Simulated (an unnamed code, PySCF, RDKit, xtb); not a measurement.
# C4H4O2S: which of the isomers drawn lies lowest?

A sample of isomers of C4H4O2S is drawn. Aim: find which of them has the lowest free energy at 298.15 K, then its properties. The sample is small against all isomers, and the most stable one of this formula need not be in it.

The funnel: GFN2-xTB relaxations, single points with a density functional, relaxations at PBE-D3(BJ)/def2-SVP, harmonic vibrations (at GFN2-xTB), and a last energy at a higher level. All values are calculated.

**1. Candidates**

Isomers were taken from a list of plausible structures; this is a sample, not all of them. That gives 4 candidates.

| label | SMILES | spin |
| --- | --- | --- |
| c400 | O=CCSC#CO | singlet |
| c581 | OC#CS/C=C/O | singlet |
| c680 | O=C=CSCC=O | singlet |
| c952 | OC#CS/C=C\O | singlet |

Candidates are built by distance geometry, with a force field where one applies, in up to four conformers (letters a to d).

**2. First filter: tight binding**

All 12 starts are relaxed the same way. One of them, c581a (taken from a list of tautomers, embedded by distance geometry and MMFF94), in full:

Input file start.xyz:

```xyz
11
c581a
C      2.621388    -3.391513    -0.882210
C      2.363972    -2.635043    -0.013199
C      0.332859    -1.390982     0.909903
C     -0.488024    -0.631430     1.628437
O      2.917144    -4.269684    -1.840576
O     -1.804498    -0.346798     1.479748
S      1.976280    -1.560832     1.254479
H      3.859042    -4.504851    -1.878561
H     -0.116402    -1.932291     0.074426
H     -0.108026    -0.009338     2.513777
H     -2.094277    -0.912403     0.739195
```

Run with:

```
xtb start.xyz --gfn 2 --opt
```

Standard output (excerpt; [...] marks lines left out):

```text
* xtb version 6.7.1
[...]
          :  # basis functions                  38          :
[...]
          :  # electrons                        38          :
[...]
          :  Hamiltonian                  GFN2-xTB          :
[...]
          :  net charge                          0          :
          :  unpaired electrons                  0          :
[...]
   *** convergence criteria satisfied after 12 iterations ***
[...]
   *** GEOMETRY OPTIMIZATION CONVERGED AFTER 33 ITERATIONS ***
[...]
   *** convergence criteria satisfied after 3 iterations ***
[...]
         ::                     SUMMARY                     ::
         :::::::::::::::::::::::::::::::::::::::::::::::::::::
         :: total energy             -21.868514395549 Eh    ::
         :: gradient norm              0.000961813585 Eh/a0 ::
         :: HOMO-LUMO gap              3.848085572019 eV    ::
         ::.................................................::
         :: SCC energy               -22.151594217409 Eh    ::
         :: -> isotropic ES            0.033801386128 Eh    ::
         :: -> anisotropic ES          0.006629126708 Eh    ::
         :: -> anisotropic XC          0.003637769011 Eh    ::
         :: -> dispersion             -0.006983072465 Eh    ::
         :: repulsion energy           0.283079821861 Eh    ::
         :: add. restraining           0.000000000000 Eh    ::
         :: total charge               0.000000000000 e     ::
         :::::::::::::::::::::::::::::::::::::::::::::::::::::
[...]
        19        2.0000           -0.3522662              -9.5857 (HOMO)
        20                         -0.2108516              -5.7376 (LUMO)
[...]
     #   Z          covCN         q      C6AA      α(0)
     1   6          1.845     0.086    28.987     8.697
     2   6          1.957    -0.058    32.634     9.225
     3   6          2.880    -0.052    29.295     8.873
     4   6          2.812     0.087    26.062     8.364
     5   8          1.660    -0.320    19.355     5.939
     6   8          1.659    -0.376    20.393     6.096
     7  16          2.008    -0.078   144.318    20.219
     8   1          0.805     0.308     0.697     1.311
     9   1          0.926     0.044     2.391     2.418
    10   1          0.926     0.061     2.188     2.313
    11   1          0.805     0.298     0.728     1.340
[...]
     #   Z sym  total        # sym  WBO       # sym  WBO       # sym  WBO
 ---------------------------------------------------------------------------
     1   6      3.918 --     2      2.606     5      1.154     7      0.120
     2   6      3.935 --     1      2.606     7      1.126     5      0.155
     3   6      3.947 --     4      1.797     7      1.023     9      0.961
                             6      0.123
     4   6      3.934 --     3      1.797     6      1.084    10      0.957
     5   8      2.215 --     1      1.154     8      0.870     2      0.155
     6   8      2.137 --     4      1.084    11      0.890     3      0.123
     7  16      2.427 --     2      1.126     3      1.023     1      0.120
     8   1      0.904 --     5      0.870
     9   1      0.998 --     3      0.961
    10   1      0.996 --     4      0.957
    11   1      0.911 --     6      0.890
 ---------------------------------------------------------------------------
[...]
molecular dipole:
                 x           y           z       tot (Debye)
 q only:        0.035      -0.071      -0.874
   full:       -0.074      -0.135      -1.266       3.241
molecular quadrupole (traceless):
[...]
          | TOTAL ENERGY              -21.868514395549 Eh   |
          | GRADIENT NORM               0.000961813585 Eh/α |
          | HOMO-LUMO GAP               3.848085572019 eV   |
           -------------------------------------------------
[...]
```

**3. The minima found**

12 of the 12 relaxations converged. 12 distinct structures remain:

| label | start | SMILES after | spin | energy (kcal/mol) |
| --- | --- | --- | --- | --- |
| c680a | drawn | O=C=CSCC=O | singlet | 0.0 |
| c680d | drawn | O=C=CSCC=O | singlet | 2.0 |
| c680c | drawn | O=C=CSCC=O | singlet | 2.5 |
| c680b | drawn | O=C=CSCC=O | singlet | 2.5 |
| c400a | drawn | O=CCSC#CO | singlet | 19.3 |
| c400b | drawn | O=CCSC#CO | singlet | 20.3 |
| c952a | drawn | OC#CS/C=C\O | singlet | 21.4 |
| c581a | drawn | OC#CS/C=C/O | singlet | 21.5 |
| c400d | drawn | O=CCSC#CO | singlet | 21.8 |
| c400c | drawn | O=CCSC#CO | singlet | 23.4 |
| c581b | drawn | OC#CS/C=C/O | singlet | 24.1 |
| c952b | drawn | OC#CS/C=C\O | singlet | 25.4 |

**4. Single points on the low minima**

A choice of the minima (the low ones first, few conformers of a pattern, up to a cap) and the lowest that fell apart get a single point at r2SCAN-D4/def2-SVP on the tight-binding geometry, and one at HF/STO-3G for comparison. Some singlets are also tried as triplets at the same geometry (label ending in t). Within 40 kcal/mol but not screened, among others: c680c, c680b, c400d, c400c. The first, c680a:

Input file input.yaml:

```yaml
crystal:
  periodic: [false, false, false]
  atoms:
    - {symbol: C, position_ang: [-1.766376, 0.106547, -1.531801]}
    - {symbol: C, position_ang: [-1.675936, 0.458608, -0.286826]}
    - {symbol: C, position_ang: [0.154885, -1.090178, 1.139834]}
    - {symbol: C, position_ang: [-0.800542, -1.039977, 2.286576]}
    - {symbol: O, position_ang: [-1.769684, -0.219303, -2.642253]}
    - {symbol: O, position_ang: [-1.897124, -1.525963, 2.280834]}
    - {symbol: S, position_ang: [-0.020558, 0.568237, 0.345757]}
    - {symbol: H, position_ang: [-2.498568, 0.709041, 0.354392]}
    - {symbol: H, position_ang: [1.193279, -1.151823, 1.455113]}
    - {symbol: H, position_ang: [-0.093981, -1.858004, 0.409622]}
    - {symbol: H, position_ang: [-0.439581, -0.424803, 3.131570]}
basis:
  gaussian:
    orbitals: def2-SVP
scf:
  lower_state_search: "off"
hamiltonian:
  xc: r2scan
  dispersion: d4
output: {orbitals: {seedname: orbitals}}
```

Run with:

```
dft run input.yaml --threads 2 --pin off --max-ram 5220MiB --events-out events.jsonl --progress --plain --runs-dir runs
```

Standard output (excerpt; [...] marks lines left out):

```text
Warning: RAYON_NUM_THREADS=2 ignored (pool sized by the plan → 2); use --threads N
Functional definition: r2SCAN
  name "r2SCAN"
[...]
1355 factors; their error is unknown
[...]
mean field -19126.10299949 eV, -702.8713210930 hartree, gradient 4.0e-6 eV, S^2 0.000000; 0 other end points of the search recorded, 0 dependent functions left out
reference -19126.10300745 eV, -702.8713213855 hartree; 30, 30 occupied and 92, 92 virtual orbitals, 1355 factors
Total energy: -19126.17552654 eV, -702.8739864131 hartree
Checks for a lower state left out: stability, starts, cluster_reference, orbital_swaps, neighbouring_geometries, increment
```

Wall time 2.7 s (2 threads of Arm Neoverse V1, shared host); peak memory 0.15 GiB.

Relative energies in kcal/mol, each column from its lowest structure that stays in one piece:

| label | SMILES | spin | GFN2-xTB | HF/STO-3G | r2SCAN-D4/def2-SVP |
| --- | --- | --- | --- | --- | --- |
| c680a | O=C=CSCC=O | singlet | 0.0 | 0.9 | 0.0 |
| c680d | O=C=CSCC=O | singlet | 2.0 | 0.0 | 0.8 |
| c400a | O=CCSC#CO | singlet | 19.3 | 19.6 | 35.4 |
| c400b | O=CCSC#CO | singlet | 20.3 | 18.4 | 36.4 |
| c952a | OC#CS/C=C\O | singlet | 21.4 | 31.3 | 44.3 |
| c952b | OC#CS/C=C\O | singlet | 25.4 | 32.0 | 45.6 |
| c581a | OC#CS/C=C/O | singlet | 21.5 | 31.0 | 46.4 |
| c581b | OC#CS/C=C/O | singlet | 24.1 | 32.8 | 48.1 |
| c680at | O=C=CSCC=O | triplet | – | – | 77.4 |
| c400at | O=CCSC#CO | triplet | – | – | 111.4 |


**5. Relaxing the best candidates**

3 candidates are relaxed at PBE-D3(BJ)/def2-SVP (chosen among the lowest in one piece, one conformer a pattern). The first, c680a:

input.yaml, as its differences from that of step 4:

```diff
@@ -17,7 +17,8 @@
     orbitals: def2-SVP
+hamiltonian:
+  xc: {name: PBE}
+  dispersion: d3bj
 scf:
-  lower_state_search: "off"
-hamiltonian:
-  xc: r2scan
-  dispersion: d4
-output: {orbitals: {seedname: orbitals}}
+  lower_state_search: off
+relax:
+  f_tol: 0.006
```

Run with:

```
dft run input.yaml --threads 2 --pin off --max-ram 5220MiB --events-out events.jsonl --progress --plain --runs-dir runs
```

Standard output (excerpt; [...] marks lines left out):

```text
Warning: RAYON_NUM_THREADS=2 ignored (pool sized by the plan → 2); use --threads N
[...]
Functional definition: PBE
  name "PBE"
[...]
1355 factors; their error is unknown
[...]
mean field -19117.32181977 eV, -702.5486186905 hartree, gradient 2.4e-6 eV, S^2 0.000000; 0 other end points of the search recorded, 0 dependent functions left out
[...]
reference -19117.32184834 eV, -702.5486197402 hartree; 30, 30 occupied and 92, 92 virtual orbitals, 1355 factors
relax step   1: F+E_penalty+E_count = -19117.61314583 eV  Δ(F+E_penalty+E_count) = +0.000e0 eV  max|allowed force component| = 1.824e0 eV/Å  Δτ_max = 0.0000 Å  (23 SCF iters, accepted)
[...]
relax step   3: F+E_penalty+E_count = -19117.70514641 eV  Δ(F+E_penalty+E_count) = +2.072e-2 eV  max|allowed force component| = 6.892e-1 eV/Å  Δτ_max = 0.1764 Å  (21 SCF iters, rejected (line search))
[...]
Atom 2 at     0.161245    -1.090909     1.153686 Å, force    -0.001512    -0.001617     0.001489 eV/Å
Atom 3 at    -0.793975    -1.067425     2.321385 Å, force    -0.001206    -0.000299    -0.001507 eV/Å
Atom 4 at    -1.836822    -0.206897    -2.696684 Å, force     0.000519     0.001445     0.001239 eV/Å
Atom 5 at    -1.879336    -1.614460     2.320943 Å, force     0.002539    -0.000739     0.000905 eV/Å
Atom 6 at     0.002128     0.560344     0.314638 Å, force    -0.000588     0.000874    -0.001166 eV/Å
Atom 7 at    -2.537505     0.776581     0.296469 Å, force    -0.001499     0.000011     0.000503 eV/Å
Atom 8 at     1.221165    -1.132822     1.480437 Å, force    -0.001032    -0.000548    -0.001018 eV/Å
Atom 9 at    -0.072555    -1.908090     0.444507 Å, force     0.000137     0.001770     0.001301 eV/Å
Atom 10 at    -0.452805    -0.417513     3.184166 Å, force    -0.000515     0.000556    -0.001218 eV/Å
Dipole moment:     0.281576     0.084068     0.056241 e Å
Checks for a lower state left out: stability, starts, cluster_reference, orbital_swaps, neighbouring_geometries, increment
```

Wall time 19 s (2 threads of Arm Neoverse V1, shared host); peak memory 0.15 GiB.

Energy change by step (eV): 0.0000, -0.1127, -0.0920, -0.1291, -0.1320, -0.1327, -0.1335, -0.1338, -0.1338, -0.1338, -0.1338.

After the run. Bond lengths: C1–C2 1.335 Å, C3–C4 1.509 Å, C1–O5 1.172 Å, C4–O6 1.215 Å, C2–S7 1.767 Å, C3–S7 1.859 Å, C2–H8 1.101 Å, C3–H9 1.110 Å, C3–H10 1.107 Å, C4–H11 1.133 Å. Some angles: C1–C2–S7 115.2°, C2–C1–O5 177.8°, C3–C4–O6 123.9°, C4–C3–S7 106.3°, C2–S7–C3 102.3°, C1–C2–H8 121.0°, S7–C2–H8 123.8°, C3–C4–H11 114.1°, O6–C4–H11 121.8°, C4–C3–H9 112.2°.

**6. Ranking at PBE-D3(BJ)/def2-SVP**

| label | spin | r2SCAN-D4/def2-SVP (kcal/mol) | PBE-D3(BJ)/def2-SVP, relaxed (kcal/mol) | time |
| --- | --- | --- | --- | --- |
| c680a | singlet | 0.0 | 0.0 | 19 s |
| c400a | singlet | 35.4 | 35.5 | 27 s |
| c952a | singlet | 44.3 | 40.3 | 31 s |

c680a: Bond lengths: C1–C2 1.335 Å, C3–C4 1.509 Å, C1–O5 1.172 Å, C4–O6 1.215 Å, C2–S7 1.767 Å, C3–S7 1.859 Å, C2–H8 1.101 Å, C3–H9 1.110 Å, C3–H10 1.107 Å, C4–H11 1.133 Å. Some angles: C1–C2–S7 115.2°, C2–C1–O5 177.8°, C3–C4–O6 123.9°, C4–C3–S7 106.3°, C2–S7–C3 102.3°, C1–C2–H8 121.0°, S7–C2–H8 123.8°, C3–C4–H11 114.1°, O6–C4–H11 121.8°, C4–C3–H9 112.2°.

c400a: Bond lengths: C1–C2 1.511 Å, C3–C4 1.231 Å, C1–O5 1.214 Å, C4–O6 1.305 Å, C2–S7 1.859 Å, C3–S7 1.681 Å, C1–H8 1.133 Å, C2–H9 1.107 Å, C2–H10 1.110 Å, O6–H11 0.980 Å. Some angles: C1–C2–S7 107.6°, C2–C1–O5 124.0°, C3–C4–O6 174.8°, C4–C3–S7 178.3°, C2–S7–C3 102.0°, C1–C2–H9 111.7°, C1–C2–H10 111.7°, S7–C2–H9 110.2°, S7–C2–H10 104.0°, C2–C1–H8 113.8°.

c952a: Bond lengths: C1–C2 1.230 Å, C3–C4 1.358 Å, C1–O5 1.309 Å, C4–O6 1.341 Å, C2–S7 1.697 Å, C3–S7 1.788 Å, O5–H8 0.980 Å, C3–H9 1.099 Å, C4–H10 1.104 Å, O6–H11 0.991 Å. Some angles: C1–C2–S7 176.0°, C2–C1–O5 175.5°, C3–C4–O6 125.9°, C4–C3–S7 118.3°, C2–S7–C3 104.3°, C3–C4–H10 121.5°, O6–C4–H10 112.6°, C4–C3–H9 122.2°, S7–C3–H9 119.4°, C1–O5–H8 109.8°.

**7. Vibrations and thermal terms**

The lowest few go on as finalists. In this search the thermal terms come from GFN2-xTB at its own nearest minimum. The first, c680a:

Input file start.xyz:

```xyz
11
c680a
C     -1.773462     0.121756    -1.573824
C     -1.652265     0.511819    -0.302904
C      0.161245    -1.090909     1.153686
C     -0.793975    -1.067425     2.321385
O     -1.836822    -0.206897    -2.696684
O     -1.879336    -1.614460     2.320943
S      0.002128     0.560344     0.314638
H     -2.537505     0.776581     0.296469
H      1.221165    -1.132822     1.480437
H     -0.072555    -1.908090     0.444507
H     -0.452805    -0.417513     3.184166
```

Run with:

```
xtb start.xyz --gfn 2 --ohess tight
```

Standard output (excerpt; [...] marks lines left out):

```text
* xtb version 6.7.1
[...]
          :  # basis functions                  38          :
[...]
          :  # electrons                        38          :
[...]
          :  Hamiltonian                  GFN2-xTB          :
[...]
          :  net charge                          0          :
          :  unpaired electrons                  0          :
[...]
   *** convergence criteria satisfied after 12 iterations ***
[...]
   *** GEOMETRY OPTIMIZATION CONVERGED AFTER 13 ITERATIONS ***
[...]
   *** convergence criteria satisfied after 3 iterations ***
[...]
         ::                     SUMMARY                     ::
         :::::::::::::::::::::::::::::::::::::::::::::::::::::
         :: total energy             -21.902846652918 Eh    ::
         :: gradient norm              0.000148681859 Eh/a0 ::
         :: HOMO-LUMO gap              2.676529837426 eV    ::
         ::.................................................::
         :: SCC energy               -22.159297608609 Eh    ::
         :: -> isotropic ES            0.035270434511 Eh    ::
         :: -> anisotropic ES          0.002334071214 Eh    ::
         :: -> anisotropic XC          0.009968420922 Eh    ::
         :: -> dispersion             -0.008053996624 Eh    ::
         :: repulsion energy           0.256450955691 Eh    ::
         :: add. restraining           0.000000000000 Eh    ::
         :: total charge              -0.000000000000 e     ::
         :::::::::::::::::::::::::::::::::::::::::::::::::::::
[...]
        19        2.0000           -0.3919878             -10.6665 (HOMO)
        20                         -0.2936273              -7.9900 (LUMO)
[...]
molecular dipole:
                 x           y           z       tot (Debye)
 q only:        0.575       0.236       0.180
   full:        0.511       0.095       0.289       1.511
molecular quadrupole (traceless):
[...]
          | TOTAL ENERGY              -21.902846652920 Eh   |
          | TOTAL ENTHALPY            -21.824377709051 Eh   |
          | TOTAL FREE ENERGY         -21.867821136925 Eh   |
          | GRADIENT NORM               0.000149207499 Eh/α |
[...]
```

**8. Thermal terms of the finalists**

As xtb prints them, at 298.15 K, with its own treatment of low modes:

| label | SMILES | spin | lowest mode (cm⁻¹) | zero-point (kcal/mol) | G − E (kcal/mol) |
| --- | --- | --- | --- | --- | --- |
| c680a | O=C=CSCC=O | singlet | 32 | 43.4 | 22.0 |
| c400a | O=CCSC#CO | singlet | 28 | 42.9 | 21.3 |
| c952a | OC#CS/C=C\O | singlet | 16 | 43.1 | 21.7 |

**9. Last filter: a higher level**

Each finalist gets a single point at CCSD(T)/def2-SVP + MP2/def2-TZVPP - MP2/def2-SVP.

c680a, CCSD(T)/def2-SVP:

Input file input.yaml:

```yaml
crystal:
  periodic: [false, false, false]
  atoms:
    - {symbol: C, position_ang: [-1.773462, 0.121756, -1.573824]}
    - {symbol: C, position_ang: [-1.652265, 0.511819, -0.302904]}
    - {symbol: C, position_ang: [0.161245, -1.090909, 1.153686]}
    - {symbol: C, position_ang: [-0.793975, -1.067425, 2.321385]}
    - {symbol: O, position_ang: [-1.836822, -0.206897, -2.696684]}
    - {symbol: O, position_ang: [-1.879336, -1.614460, 2.320943]}
    - {symbol: S, position_ang: [0.002128, 0.560344, 0.314638]}
    - {symbol: H, position_ang: [-2.537505, 0.776581, 0.296469]}
    - {symbol: H, position_ang: [1.221165, -1.132822, 1.480437]}
    - {symbol: H, position_ang: [-0.072555, -1.908090, 0.444507]}
    - {symbol: H, position_ang: [-0.452805, -0.417513, 3.184166]}
basis:
  gaussian:
    orbitals: def2-SVP
correlation:
  method: ccsd_t
  frozen_orbitals: {O: 1, H: 0, C: 1, S: 5}
total_charge: 0
```

Run with:

```
dft run input.yaml --threads 2 --pin off --max-ram 5220MiB --events-out events.jsonl --progress --plain --runs-dir runs
```

Standard output (excerpt; [...] marks lines left out):

```text
Warning: RAYON_NUM_THREADS=2 ignored (pool sized by the plan → 2); use --threads N
Functional definition: HF
  name "HF"
[...]
1208 factors; integrals over basis functions are off by at most 1.3e-3 eV
[...]
mean field -19065.27723313 eV, -700.6360154086 hartree, gradient 2.7e-6 eV, S^2 0.000000; 0 other end points of the search recorded, 0 dependent functions left out
11 core orbitals not correlated: weight in the atoms' cores, before any rotation towards them, 1.000 or more for the frozen orbitals, at most 0.000 for the correlated occupied ones
reference -19065.27723313 eV, -700.6360154086 hartree; 19, 19 occupied and 92, 92 virtual orbitals, 1208 factors
second order -27.57676777 eV of doubles, -0.00000000 eV of singles
cycle   1  -27.53798236 eV  change    3.9e-2 eV  update   1.6e-1
[...]
cycle  11  -28.63014905 eV  change    4.5e-5 eV  update   2.8e-5
perturbative correction -1.10215645 eV, -0.0405035023 hartree
Total energy: -19095.00953863 eV, -701.7286574822 hartree
```

Wall time 25 s (2 threads of Arm Neoverse V1, shared host); peak memory 0.75 GiB.

**10. c680a at MP2/def2-TZVPP**

input.yaml, as its differences from that of step 9:

```diff
@@ -15,7 +15,4 @@
 basis:
-  gaussian:
-    orbitals: def2-SVP
-correlation:
-  method: ccsd_t
-  frozen_orbitals: {O: 1, H: 0, C: 1, S: 5}
-total_charge: 0
+  gaussian: {orbitals: def2-TZVPP}
+magnetization: {spin_polarized: false}
+correlation: {method: mp2, frozen_orbitals: {O: 1, H: 0, C: 1, S: 5}}
```

Run with:

```
dft run input.yaml --threads 2 --pin off --max-ram 5220MiB --events-out events.jsonl --progress --plain --runs-dir runs
```

Standard output:

```text
Warning: RAYON_NUM_THREADS=2 ignored (pool sized by the plan → 2); use --threads N
Functional definition: HF
  name "HF"
  exchange = exact_x
  correlation = 0
1746 factors; integrals over basis functions are off by at most 1.0e-3 eV
mean field evaluation 1: about -19073.2512 eV, gradient 4.7e1 eV
mean field evaluation 2: about -19073.6951 eV, gradient 4.7e1 eV
mean field evaluation 4: about -19078.7160 eV, gradient 5.9e0 eV
mean field evaluation 8: about -19078.8674 eV, gradient 7.8e-1 eV
mean field evaluation 16: about -19078.8721 eV, gradient 1.6e-6 eV
mean field -19078.87212231 eV, -701.1356183707 hartree, gradient 1.6e-6 eV, S^2 0.000000; 0 other end points of the search recorded, 0 dependent functions left out
11 core orbitals not correlated: weight in the atoms' cores, before any rotation towards them, 1.000 or more for the frozen orbitals, at most 0.000 for the correlated occupied ones
reference -19078.87212231 eV, -701.1356183707 hartree; 19, 19 occupied and 254, 254 virtual orbitals, 1746 factors
second order -34.29952881 eV of doubles, -0.00000000 eV of singles
Total energy: -19113.17165111 eV, -702.3961028054 hartree
```

Run time: 11 s. Hardware: 2 threads of Arm Neoverse V1, shared host; peak memory 0.79 GiB.

(Continued in part 2 of 2.)
